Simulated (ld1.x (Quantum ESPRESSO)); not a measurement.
**Pseudopotential generation for Tm: ultrasoft, PBEsol**

Aim: build the potential from the settings below, then test how well it stands in for the atom: other configurations, scattering, ghost states and the plane-wave cutoff that it needs.

The numbers are computed with ld1.x (Quantum ESPRESSO) 7.5 (PBEsol, scalar-relativistic, spin-unpolarised reference atom).

**1. Settings**

The settings as typed:

```
element                 : thulium (Tm, Z = 69)
type                    : ultrasoft
frozen core             : [Kr] 4d10
valence charge          : 23
reference configuration : 4f13 5s2 5p6 5d0 6s1.5 6p0 (charge +0.5)
partial waves           : 5s (bound): rcut 1.70, rcutus 2.35 bohr; 6s (bound): rcut 1.70, rcutus 2.35 bohr; 5p (bound): rcut 2.60, rcutus 2.85 bohr; 6p (bound, empty): rcut 2.60, rcutus 2.85 bohr; 5d (bound, empty): rcut 1.90, rcutus 2.50 bohr; 5d channel at 0.9 Ry: rcut 1.90, rcutus 2.50 bohr; 4f (bound): rcut 0.90, rcutus 1.10 bohr; 4f channel at 0.05 Ry: rcut 0.90, rcutus 1.10 bohr
local potential         : all-electron potential smoothed inside 2.05 bohr (lloc = -1)
core correction         : not asked for
augmentation charge     : PSQ, inside the norm-conserving radii
```

The nodes and maxima of the atom's own shells, from an earlier all-electron run, set the scale for the radii.

All-electron outer shells of the reference configuration (PBEsol, scalar-relativistic, ld1.x):

```csv
shell,level (eV),outermost node (bohr),outermost maximum (bohr)
4p,-329.14,0.26,0.49
4d,-174.65,0.24,0.50
5s,-56.64,0.59,1.10
5p,-30.15,0.64,1.26
6s,-6.45,1.49,3.21
4f,-6.31,–,0.50
5d,-3.54,0.72,2.02
6p,-3.19,1.83,4.33
```

**2. Generation**

File Tm.in:

```
 &input
   title='Tm', zed=69., rel=1, dft='PBESOL', iswitch=3,
   config='[Xe] 4f13 5d0 6s1.5 6p0',
   nld=4, rlderiv=3.10, eminld=-6.0, emaxld=5.0, deld=0.02
 /
 &inputp
   pseudotype=3, tm=.true., lloc=-1, rcloc=2.05,
   nlcc=.false.,
   which_augfun='PSQ', rmatch_augfun_nc=.true.,
   file_pseudopw='Tm.UPF', file_wfcaegen='ae.wfc', file_wfcncgen='nc.wfc', file_beta='beta', file_chi='chi', file_wfcusgen='us.wfc'
 /
8
5S  1  0   2.00   0.00  1.70  2.35  0.0
6S  2  0   1.50   0.00  1.70  2.35  0.0
5P  2  1   6.00   0.00  2.60  2.85  0.0
6P  3  1   0.00   0.00  2.60  2.85  0.0
5D  3  2   0.00   0.00  1.90  2.50  0.0
5D  3  2   0.00   0.90  1.90  2.50  0.0
4F  4  3  13.00   0.00  0.90  1.10  0.0
4F  4  3   0.00   0.05  0.90  1.10  0.0
 &test
   configts(1)='4f13 5s2 5p6 5d0 6s1.5 6p0'
 /
```

Run with:

```sh
$ ld1.x < Tm.in > Tm.out
```

What the program wrote to Tm.out (without the banner and most projector matrices):

```text
     Program LD1 v.7.5
     --------------------------- All-electron run ----------------------------

     Tm
     scalar relativistic calculation

     atomic number is 69.00
     dft =PBESOL   lsd =0 sic =0 latt =0  beta=0.20 tr2=1.0E-14
     Exchange-correlation= PBESOL
                           (   1   4  10   8   0   0   0)
     mesh =1269 r(mesh) = 101.07810 a.u. xmin = -7.00 dx = 0.01250
     1 Ry =  13.60569312 eV, c = 137.03599908

     n l     nl                  e(Ry)          e(Ha)          e(eV)
     1 0     1S 1( 2.00)     -4356.3982     -2178.1991    -59271.8166
     2 0     2S 1( 2.00)      -735.2049      -367.6024    -10002.9717
     2 1     2P 1( 6.00)      -649.2014      -324.6007     -8832.8349
     3 0     3S 1( 2.00)      -165.3959       -82.6980     -2250.3261
     3 1     3P 1( 6.00)      -139.3588       -69.6794     -1896.0729
     4 0     4S 1( 2.00)       -32.7466       -16.3733      -445.5402
     4 1     4P 1( 6.00)       -24.1913       -12.0956      -329.1391
     3 2     3D 1(10.00)      -107.2142       -53.6071     -1458.7231
     5 0     5S 1( 2.00)        -4.1626        -2.0813       -56.6345
     5 1     5P 1( 6.00)        -2.2157        -1.1078       -30.1459
     4 2     4D 1(10.00)       -12.8364        -6.4182      -174.6480
     4 3     4F 1(13.00)        -0.4641        -0.2321        -6.3148
     5 2     5D 1( 0.00)        -0.2599        -0.1300        -3.5368
     6 0     6S 1( 1.50)        -0.4739        -0.2369        -6.4475
     6 1     6P 1( 0.00)        -0.2348        -0.1174        -3.1942

     final scf error:  9.2E-15 reached in  33 iterations

     Etot =  -27126.197433 Ry,  -13563.098716 Ha, -369070.717866 eV

     Ekin =   29486.193819 Ry,   14743.096910 Ha,  401180.104470 eV
     Encl =  -66669.991377 Ry,  -33334.995689 Ha, -907091.443194 eV
     Eh   =   10619.160415 Ry,    5309.580208 Ha,  144481.037836 eV
     Exc  =    -561.560290 Ry,    -280.780145 Ha,   -7640.416978 eV

     normalization and overlap integrals

     s(1S/1S) =  1.000000  <r> =   0.0200  <r2> =    0.0005  r(max) =   0.0126
     s(2S/2S) =  1.000000  <r> =   0.0849  <r2> =    0.0085  r(max) =   0.0718
     s(2P/2P) =  1.000000  <r> =   0.0754  <r2> =    0.0069  r(max) =   0.0588
     s(3S/3S) =  1.000000  <r> =   0.2210  <r2> =    0.0558  r(max) =   0.2026
     s(3P/3P) =  1.000000  <r> =   0.2204  <r2> =    0.0563  r(max) =   0.2001
     s(4S/4S) =  1.000000  <r> =   0.4979  <r2> =    0.2800  r(max) =   0.4623
     s(4P/4P) =  1.000000  <r> =   0.5286  <r2> =    0.3180  r(max) =   0.4860
     s(3D/3D) =  1.000000  <r> =   0.1999  <r2> =    0.0469  r(max) =   0.1638
     s(5S/5S) =  1.000000  <r> =   1.2301  <r2> =    1.7064  r(max) =   1.0952
     s(5P/5P) =  1.000000  <r> =   1.4719  <r2> =    2.4751  r(max) =   1.2566
     s(4D/4D) =  1.000000  <r> =   0.5718  <r2> =    0.3798  r(max) =   0.4983
     s(4F/4F) =  1.000000  <r> =   0.8084  <r2> =    0.9150  r(max) =   0.4983
     s(5D/5D) =  1.000000  <r> =   3.0959  <r2> =   12.0091  r(max) =   2.0206
     s(6S/6S) =  1.000000  <r> =   3.7466  <r2> =   15.9016  r(max) =   3.2088
     s(6P/6P) =  1.000000  <r> =   5.1024  <r2> =   29.6423  r(max) =   4.3314

     ------------------------ End of All-electron run ------------------------

     --------------------- Generating US pseudopotential ---------------------

      Generating local potential from pseudized AE potential:
      Matching radius rcloc =   2.0500

      Local pseudo, rcloc= 2.046 Estimated cut-off energy=     5.88 Ry
      Wfc-us  5S rcutus= 2.377  Estimated cut-off energy=    10.17 Ry
      Wfc-us  6S rcutus= 2.377  Estimated cut-off energy=    20.77 Ry
      Wfc-us  5P rcutus= 2.832  Estimated cut-off energy=    10.95 Ry
      Wfc-us  6P rcutus= 2.832  Estimated cut-off energy=    20.62 Ry
      Wfc-us  5D rcutus= 2.499  Estimated cut-off energy=    17.98 Ry
      Wfc-us  5D rcutus= 2.499  Estimated cut-off energy=    24.64 Ry
      Wfc-us  4F rcutus= 1.095  Estimated cut-off energy=   131.80 Ry
      Wfc-us  4F rcutus= 1.095  Estimated cut-off energy=   136.61 Ry

     Q pseudized with Bessel functions
     Expected ecutrho=     706.0782 due to l1=  3   l2=  3

     ------------------- End of pseudopotential generation -------------------

     [... the all-electron block is printed once more ...]


     Computing logarithmic derivative in   3.11013
     Computing logarithmic derivative in   3.11013
     Computing the partial wave expansion
     R is outside the sphere for l=    0 j= 0.00
     R is outside the sphere for l=    0 j= 0.00
     R is outside the sphere for l=    1 j= 0.00
     R is outside the sphere for l=    1 j= 0.00
     R is outside the sphere for l=    2 j= 0.00
     R is outside the sphere for l=    2 j= 0.00
     R is outside the sphere for l=    3 j= 0.00
     R is outside the sphere for l=    3 j= 0.00

     ---------------------- Testing the pseudopotential ----------------------

     Tm
     scalar relativistic calculation

     atomic number is 69.00   valence charge is 23.00
     dft =PBESOL   lsd =0 sic =0 latt =0  beta=0.20 tr2=1.0E-14
     mesh =1269 r(mesh) = 101.07810 xmin = -7.00 dx = 0.01250

     n l     nl             e AE (Ry)        e PS (Ry)    De AE-PS (Ry)
     4 3     4F   1(13.00)       -0.46413       -0.46410       -0.00003
     1 0     5S   1( 2.00)       -4.16256       -4.16253       -0.00003
     2 1     5P   1( 6.00)       -2.21568       -2.21566       -0.00002
     3 2     5D   1( 0.00)       -0.25995       -0.25994       -0.00001
     2 0     6S   1( 1.50)       -0.47389       -0.47388       -0.00001
     3 1     6P   1( 0.00)       -0.23477       -0.23477       -0.00000

     eps = 7.3E-15  iter = 10

     Etot =  -27126.197433 Ry,  -13563.098716 Ha, -369070.717866 eV
     Etotps =  -442.909438 Ry,    -221.454719 Ha,   -6026.089899 eV

     Ekin =     145.971059 Ry,      72.985529 Ha,    1986.037427 eV
     Encl =    -955.394163 Ry,    -477.697081 Ha,  -12998.799790 eV
     Ehrt =     427.144663 Ry,     213.572331 Ha,    5811.599203 eV
     Ecxc =     -40.209672 Ry,     -20.104836 Ha,    -547.080454 eV
     Epseu=     -20.421325 Ry,     -10.210663 Ha,    -277.846286 eV

     ---------------------- End of pseudopotential test ----------------------
```

It took 3.1 s on 1 thread of Intel Xeon 6975P-C, shared host. (Generation and the later configuration tests together.)

Partial waves on a coarse radial grid (AE all-electron, PS pseudo):

```csv
r (bohr),6p AE,6p PS,4f AE,4f PS
0.143,0.0740,0.0277,0.2633,0.0057
0.285,-0.0409,0.1054,0.8359,0.0752
0.428,-0.1152,0.2212,1.1097,0.2818
0.570,-0.0424,0.3546,1.1125,0.5747
0.713,0.0677,0.4854,1.0029,0.7969
0.855,0.1521,0.5912,0.8677,0.8345
0.998,0.1969,0.6570,0.7380,0.7381
1.140,0.2053,0.6724,0.6255,0.6255
1.283,0.1864,0.6360,0.5298,0.5298
1.425,0.1492,0.5547,0.4504,0.4504
1.568,0.1004,0.4393,0.3840,0.3840
1.710,0.0460,0.3066,0.3292,0.3292
1.853,-0.0111,0.1704,0.2831,0.2831
1.995,-0.0674,0.0452,0.2448,0.2448
2.138,-0.1221,-0.0621,0.2124,0.2124
2.280,-0.1733,-0.1473,0.1852,0.1852
2.423,-0.2212,-0.2131,0.1620,0.1620
2.565,-0.2648,-0.2635,0.1424,0.1424
2.708,-0.3046,-0.3046,0.1255,0.1255
2.850,-0.3401,-0.3401,0.1111,0.1111
2.992,-0.3716,-0.3716,0.0987,0.0987
3.135,-0.3993,-0.3993,0.0879,0.0879
3.278,-0.4232,-0.4232,0.0785,0.0785
3.420,-0.4433,-0.4433,0.0703,0.0703
3.563,-0.4599,-0.4599,0.0630,0.0630
3.705,-0.4731,-0.4731,0.0566,0.0566
```

**3. Transferability test**

File Tm.test.in:

```
 &input
   title='Tm', zed=69., rel=1, dft='PBESOL', iswitch=2,
   config='[Xe] 4f13 5d0 6s1.5 6p0'
 /
 &test
   file_pseudo='Tm.UPF', nconf=8,
   configts(1)='4f13 5s2 5p6 5d0 6s1.5 6p0',
   configts(2)='4f13 5s2 5p6 5d0 6s2 6p0',
   configts(3)='4f13 5s2 5p6 5d0 6s1 6p0',
   configts(4)='4f13 5s2 5p6 5d0 6s0 6p0',
   configts(5)='4f14 5s2 5p6 5d0 6s0 6p0',
   configts(6)='4f12 5s2 5p6 5d1 6s1 6p0',
   configts(7)='4f13 5s2 5p6 5d1 6s1 6p0',
   configts(8)='4f13 5s2 5p6 5d1 6s0 6p0'
 /
```

Run with:

```sh
$ ld1.x < Tm.test.in > Tm.test.out
```

Tm.test.out, the pseudopotential blocks, each with the warnings that came before it:

```text
     ---------------------- Testing the pseudopotential ----------------------

     Tm
     scalar relativistic calculation

     atomic number is 69.00   valence charge is 23.00
     dft =PBESOL   lsd =0 sic =0 latt =0  beta=0.20 tr2=1.0E-14
     mesh =1269 r(mesh) = 101.07810 xmin = -7.00 dx = 0.01250

     n l     nl             e AE (Ry)        e PS (Ry)    De AE-PS (Ry)
     4 3     4F   1(13.00)       -0.46413       -0.46410       -0.00003
     1 0     5S   1( 2.00)       -4.16256       -4.16253       -0.00003
     2 1     5P   1( 6.00)       -2.21568       -2.21566       -0.00002
     3 2     5D   1( 0.00)       -0.25995       -0.25994       -0.00001
     2 0     6S   1( 1.50)       -0.47389       -0.47388       -0.00001
     3 1     6P   1( 0.00)       -0.23477       -0.23477       -0.00000

     eps = 1.2E-15  iter = 10

     Etot =  -27126.197433 Ry,  -13563.098716 Ha, -369070.717865 eV
     Etotps =  -442.909436 Ry,    -221.454718 Ha,   -6026.089866 eV

     Ekin =     145.971061 Ry,      72.985530 Ha,    1986.037457 eV
     Encl =    -955.394162 Ry,    -477.697081 Ha,  -12998.799781 eV
     Ehrt =     427.144662 Ry,     213.572331 Ha,    5811.599196 eV
     Ecxc =     -40.209672 Ry,     -20.104836 Ha,    -547.080453 eV
     Epseu=     -20.421325 Ry,     -10.210663 Ha,    -277.846285 eV

     ---------------------- End of pseudopotential test ----------------------

     ---------------------- Testing the pseudopotential ----------------------

     Tm
     scalar relativistic calculation

     atomic number is 69.00   valence charge is 23.00
     dft =PBESOL   lsd =0 sic =0 latt =0  beta=0.20 tr2=1.0E-14
     mesh =1269 r(mesh) = 101.07810 xmin = -7.00 dx = 0.01250

     n l     nl             e AE (Ry)        e PS (Ry)    De AE-PS (Ry)
     4 3     4F   1(13.00)       -0.23060       -0.23017       -0.00043
     1 0     5S   1( 2.00)       -3.92639       -3.92620       -0.00020
     2 1     5P   1( 6.00)       -1.97978       -1.97995        0.00018
     3 2     5D   1( 0.00)       -0.05901       -0.05866       -0.00035
     2 0     6S   1( 2.00)       -0.28605       -0.28609        0.00004
     3 1     6P   1( 0.00)       -0.08075       -0.08065       -0.00010

     eps = 1.9E-15  iter = 13

     Etot =  -27126.386792 Ry,  -13563.193396 Ha, -369073.294223 eV
     Etotps =  -443.098866 Ry,    -221.549433 Ha,   -6028.667188 eV
     dEtot_ae =      -0.189359 Ry
     dEtot_ps =      -0.189430 Ry,   Delta E=       0.000071 Ry

     Ekin =     146.340707 Ry,      73.170354 Ha,    1991.066756 eV
     Encl =    -960.794398 Ry,    -480.397199 Ha,  -13072.273730 eV
     Ehrt =     432.447360 Ry,     216.223680 Ha,    5883.746069 eV
     Ecxc =     -40.353800 Ry,     -20.176900 Ha,    -549.041415 eV
     Epseu=     -20.738735 Ry,     -10.369368 Ha,    -282.164868 eV

     ---------------------- End of pseudopotential test ----------------------

     ---------------------- Testing the pseudopotential ----------------------

     Tm
     scalar relativistic calculation

     atomic number is 69.00   valence charge is 23.00
     dft =PBESOL   lsd =0 sic =0 latt =0  beta=0.20 tr2=1.0E-14
     mesh =1269 r(mesh) = 101.07810 xmin = -7.00 dx = 0.01250

     n l     nl             e AE (Ry)        e PS (Ry)    De AE-PS (Ry)
     4 3     4F   1(13.00)       -0.72063       -0.72182        0.00119
     1 0     5S   1( 2.00)       -4.42226       -4.42307        0.00081
     2 1     5P   1( 6.00)       -2.47462       -2.47489        0.00027
     3 2     5D   1( 0.00)       -0.48335       -0.48414        0.00079
     2 0     6S   1( 1.00)       -0.67266       -0.67268        0.00002
     3 1     6P   1( 0.00)       -0.40139       -0.40217        0.00078

     eps = 2.3E-15  iter =  9

     Etot =  -27125.911259 Ry,  -13562.955630 Ha, -369066.824272 eV
     Etotps =  -442.623159 Ry,    -221.311579 Ha,   -6022.194870 eV
     dEtot_ae =       0.286174 Ry
     dEtot_ps =       0.286277 Ry,   Delta E=      -0.000103 Ry

     Ekin =     145.358750 Ry,      72.679375 Ha,    1977.706547 eV
     Encl =    -949.438151 Ry,    -474.719075 Ha,  -12917.764117 eV
     Ehrt =     421.419691 Ry,     210.709845 Ha,    5733.706991 eV
     Ecxc =     -40.058184 Ry,     -20.029092 Ha,    -545.019353 eV
     Epseu=     -19.905266 Ry,      -9.952633 Ha,    -270.824938 eV

     ---------------------- End of pseudopotential test ----------------------

     ---------------------- Testing the pseudopotential ----------------------

     Tm
     scalar relativistic calculation

     atomic number is 69.00   valence charge is 23.00
     dft =PBESOL   lsd =0 sic =0 latt =0  beta=0.20 tr2=1.0E-14
     mesh =1269 r(mesh) = 101.07810 xmin = -7.00 dx = 0.01250

     n l     nl             e AE (Ry)        e PS (Ry)    De AE-PS (Ry)
     4 3     4F   1(13.00)       -1.29225       -1.30045        0.00820  !
     1 0     5S   1( 2.00)       -5.00173       -5.00822        0.00649  !
     2 1     5P   1( 6.00)       -3.04993       -3.05388        0.00395
     3 2     5D   1( 0.00)       -0.98175       -0.98662        0.00488
     2 0     6S   1( 0.00)       -1.09336       -1.09425        0.00088
     3 1     6P   1( 0.00)       -0.75031       -0.75850        0.00819  !

     eps = 7.8E-15  iter = 10

     Etot =  -27125.030639 Ry,  -13562.515320 Ha, -369054.842831 eV
     Etotps =  -441.741861 Ry,    -220.870931 Ha,   -6010.204201 eV
     dEtot_ae =       1.166793 Ry
     dEtot_ps =       1.167575 Ry,   Delta E=      -0.000781 Ry

     Ekin =     143.166038 Ry,      71.583019 Ha,    1947.873175 eV
     Encl =    -936.038862 Ry,    -468.019431 Ha,  -12735.457502 eV
     Ehrt =     408.950062 Ry,     204.475031 Ha,    5564.049052 eV
     Ecxc =     -39.753632 Ry,     -19.876816 Ha,    -540.875711 eV
     Epseu=     -18.065468 Ry,      -9.032734 Ha,    -245.793215 eV

     ---------------------- End of pseudopotential test ----------------------

     BEWARE! Errors in PS-KS equations
     Warning: n=1, l=0 expected 0 nodes, found 1
     Warning: n=2, l=0 expected 1 nodes, found 5
     Warning: n=2, l=1 expected 0 nodes, found 1
     ---------------------- Testing the pseudopotential ----------------------

     Tm
     scalar relativistic calculation

     atomic number is 69.00   valence charge is 23.00
     dft =PBESOL   lsd =0 sic =0 latt =0  beta=0.20 tr2=1.0E-14
     mesh =1269 r(mesh) = 101.07810 xmin = -7.00 dx = 0.01250

     n l     nl             e AE (Ry)        e PS (Ry)    De AE-PS (Ry)
     4 3     4F   1(14.00)       -0.26539       -0.03622       -0.22917  !
     1 0     5S   1( 2.00)       -4.05327       -3.83463       -0.21864  !
     2 1     5P   1( 6.00)       -2.15509       -2.11814       -0.03696  !
     3 2     5D   1( 0.00)       -0.32272       -0.32272        0.00000
     2 0     6S   1( 0.00)       -0.55684       -0.55684        0.00000
     3 1     6P   1( 0.00)       -0.32232       -0.32232        0.00000

     eps = 3.2E-17  iter = 25

     Etot =  -27125.775235 Ry,  -13562.887618 Ha, -369064.973576 eV
     Etotps =   -20.885170 Ry,     -10.442585 Ha,    -284.157217 eV
     dEtot_ae =       0.422197 Ry
     dEtot_ps =     422.024266 Ry,   Delta E=    -421.602068 Ry

     Ekin =     -20.885170 Ry,     -10.442585 Ha,    -284.157217 eV
     Encl =       0.000000 Ry,       0.000000 Ha,       0.000000 eV
     Ehrt =       0.000000 Ry,       0.000000 Ha,       0.000000 eV
     Ecxc =       0.000000 Ry,       0.000000 Ha,       0.000000 eV

     ---------------------- End of pseudopotential test ----------------------
```

4 tests gave no usable energy difference (4f14 5s2 5p6 5d0 6s0 6p0; 4f12 5s2 5p6 5d1 6s1 6p0; 4f13 5s2 5p6 5d1 6s1 6p0; 4f13 5s2 5p6 5d1 6s0 6p0); the test run stopped with "negative rho".

Excitation and ionisation energies from 4f13 5s2 5p6 5d0 6s1.5 6p0, with the error of the potential.

```tsv
valence configuration	charge	ΔE all-electron (eV)	error AE − PS (meV)
4f13 5s2 5p6 5d0 6s2 6p0	0	-2.576	+1.0
4f13 5s2 5p6 5d0 6s1 6p0	+1	3.894	-1.4
4f13 5s2 5p6 5d0 6s0 6p0	+2	15.875	-11
```

**4. Logarithmic derivatives**

Taken from the files of the generation run. The phase is arctan(r·u′/u) with u = r·R, unwrapped, with energies in Ry. A pole is an energy at which the radial function vanishes at the test radius. The pseudo phase is shifted by a multiple of π to meet the all-electron one at the reference energy. Levels narrower than the energy grid can be missing from the poles. Left out: p, where the overlap operator is not positive , so their phases aren't trusted. The last column is the largest difference on the grid between −1 and +1 Ry.

```tsv
channel	radius (bohr)	reference (Ry)	poles AE	poles PS	window around the reference with phases within 0.05 rad (Ry)	largest difference near zero (rad)
s	3.11	-0.47	-4.14, 1.42	-4.14, 1.43	below 3.6	0.001
d	3.11	-0.26	0.34, 4.88	0.34, 4.88	the whole range	0.000
f	3.11	-0.46	-0.45, 2.96	-0.45, 2.97	below 4.8	0.000
```

Phases (rad) along the scan:

```csv
E (Ry),s AE,s PS,d AE,d PS
-6.00,1.426,1.426,1.437,1.437
-5.48,1.417,1.417,1.430,1.430
-4.96,1.406,1.406,1.422,1.422
-4.44,1.382,1.382,1.413,1.413
-3.92,-1.737,-1.737,1.402,1.402
-3.40,-1.767,-1.767,1.388,1.388
-2.88,-1.795,-1.795,1.370,1.370
-2.36,-1.832,-1.832,1.345,1.345
-1.84,-1.891,-1.891,1.308,1.308
-1.32,-2.007,-2.007,1.239,1.239
-0.80,-2.332,-2.332,1.052,1.052
-0.28,-3.586,-3.586,-0.451,-0.451
0.24,-4.388,-4.388,-1.519,-1.519
0.76,-4.598,-4.597,-1.708,-1.708
1.28,-4.694,-4.692,-1.863,-1.863
1.80,-4.758,-4.754,-2.185,-2.185
2.32,-4.814,-4.808,-3.446,-3.445
2.84,-4.878,-4.867,-4.311,-4.311
3.36,-4.979,-4.952,-4.525,-4.525
3.88,-5.208,-5.117,-4.618,-4.618
4.40,-6.134,-5.638,-4.674,-4.674
4.92,-7.309,-6.985,-4.716,-4.715
```

**5. Cutoff and ghost test in a Bessel basis**

A separate test, outside the generator: the pseudo-atom's Hamiltonian at the reference potential is diagonalised in spherical Bessel functions j_l(qr) that vanish at 20 bohr, with q² up to the cutoff.

No cutoffs are read. The overlap operator is not positive in p (lowest eigenvalue -1.147), so the test is not defined there. The ghost test is not conclusive.

**6. Summary of results**

| quantity | value |
| --- | --- |
| cutoffs | not determined |
| bound ghosts | not determined |
| largest test error (AE − PS) | -11 meV, for 4f13 5s2 5p6 5d0 6s0 6p0 (4 tests unsolved) |
| largest phase difference near zero energy, channels read | 0.001 rad |
| lowest eigenvalue of the overlap (Bessel basis) | -1.147 (p) |
| density cutoff estimated by the generator | 706 Ry |

In words: The overlap operator is not positive definite in p, so a plane-wave run would break down once the basis is large enough. By total energies transferability is good where solved: the largest error is 11 meV on 15.9 eV, for 4f13 5s2 5p6 5d0 6s0 6p0. The test run broke off, so later configurations gave nothing; the verdict rests on few tests. No cutoffs are read. Ghosts could not be judged. Near zero energy the phases of the channels with partial waves that could be evaluated agree within 0.001 rad. These are tests on the free atom; a crystal test is still owed.
